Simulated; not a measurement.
# Two self-consistent states of Ba2Cr2S3

Aim: solve Ba2Cr2S3 (a known cell with an atom removed, added or exchanged) from each of its saved states, at one geometry and mesh, and see which is lowest and how they differ.

Computed, not measured: unnamed code, DFT, PBE, with U_eff = 5.88 eV on Cr d, plane waves, PAW.

### 1 The system as given

Cell: a = 4.251 Å, b = 4.793 Å, c = 9.406 Å, α = 90.05°, β = 90.07°, γ = 89.98°. First neighbours, in Å: Ba1: 7 S at 3.04 to 3.41; Ba2: 5 S at 3.02 to 3.38; Cr3: 3 S at 2.28 to 2.55; Cr4: 2 S at 1.88 to 2.62; S5: 4 Cr at 2.28 to 2.96, 1 Ba at 3.04; S6: 1 Cr at 2.43, 5 Ba at 3.05 to 3.31; S7: 1 Cr at 1.88.

Structure file:

```xyz
7
Lattice="4.2511 0.0006 -0.0025 0.0007 4.7932 -0.0019 -0.0055 -0.0038 9.4061" Properties=species:S:1:pos:R:3 pbc="T T T"
Ba    0.9963    3.5491    2.9806
Ba    3.1127    1.0442    6.2934
Cr    3.2342    1.2085    0.8288
Cr    1.0500    3.5242    8.1935
S     3.4022    3.7392    0.5709
S     3.0443    1.2090    3.2488
S     1.1020    3.3029    6.3240
```

The states: A, Cr3 up, Cr4 up (collinear spin); B, Cr3 up, Cr4 down (collinear spin). Each run reads its own saved solution as saved_state.

### 2 Run from state A

Input file input.yaml:

```yaml
crystal:
  lattice:
    - [4.25106, 0.000625, -0.002467]
    - [0.000703, 4.793179, -0.001905]
    - [-0.005468, -0.003753, 9.406103]
  atoms:
    - { symbol: Ba, position: [0.234657, 0.740663, 0.317089] }
    - { symbol: Ba, position: [0.73305, 0.218285, 0.669317] }
    - { symbol: Cr, position: [0.760871, 0.252103, 0.088368], spin: 3.0 }
    - { symbol: Cr, position: [0.247991, 0.735903, 0.871302], spin: 3.0 }
    - { symbol: S, position: [0.800264, 0.780053, 0.061063] }
    - { symbol: S, position: [0.716539, 0.252414, 0.345636] }
    - { symbol: S, position: [0.259974, 0.689572, 0.672535] }
kpoints:
  mp_grid: { grid: [4, 4, 2], shift: [0.5, 0.0, 0.0] }
magnetization:
  spin_polarized: true
scf:
  occupations: { method: fermi_dirac }
  lower_state_search: "off"
  max_iter: 200
hamiltonian:
  pseudopotentials: { kind: paw }
  xc: pbe
  hubbard:
    projectors: all-electron-ortho-atomic
    sites: [{ species: Cr, l: d, u_eff: 5.88 }]
basis:
  ecutwfc: 420
  fft_grid_basis: typed
output:
  forces: true
  stress: true
  eigenvalues: true
  bader: true
  populations: true
  elf: true
  write_potential: true
  volumetric_format: npy
  dos:
    e_range: [-12, 8]
    de: 0.05
    projected: { site_lists: { Ba: [Ba], Cr: [Cr], S: [S] } }
checkpoint:
  read: saved_state
```

### 4 State B: the run

Edit input.yaml of step 2 so:

```diff
@@ -5,2 +5,3 @@
     - [-0.005468, -0.003753, 9.406103]
+  symmetry: { detect: false, time_reversal: true }
   atoms:
```

(Steps that only read results are left out.)

Before running it: what results should come out? Wanted: for each run, free energy; largest site moment; size of the net moment; gap; pressure; largest force.

**Answer**, as computed:

| state | free energy (meV/atom) | largest site moment (μB) | size of the net moment (μB/cell) | gap (eV) | pressure (GPa) | largest force (eV/Å) | SCF cycles |
| --- | --- | --- | --- | --- | --- | --- | --- |
| A | 13.4 | 3.71 | 10.00 | 0.23 | 8.1 | 11.54 | 11 |
| B | 0.0 | 3.69 | 0.01 | 0.37 | 7.9 | 11.51 | 11 |

**Reading.** State B lies lowest, 13.4 meV per atom under state A. The atoms are far from rest (forces to 11.5 eV/Å), so order and character hold for this geometry alone. Every run converged, so convergence alone does not show that a state is the lowest.

Keep in mind: a band edge lies within two smearing widths of the Fermi level; atoms or cell far from equilibrium; the gap is not wide against the smearing.

Of two timed runs behind this (inputs of 7 atoms), the shorter took 2 min of wall time and the longer 2.3 min, on one thread (processor not recorded). The program was a development build.
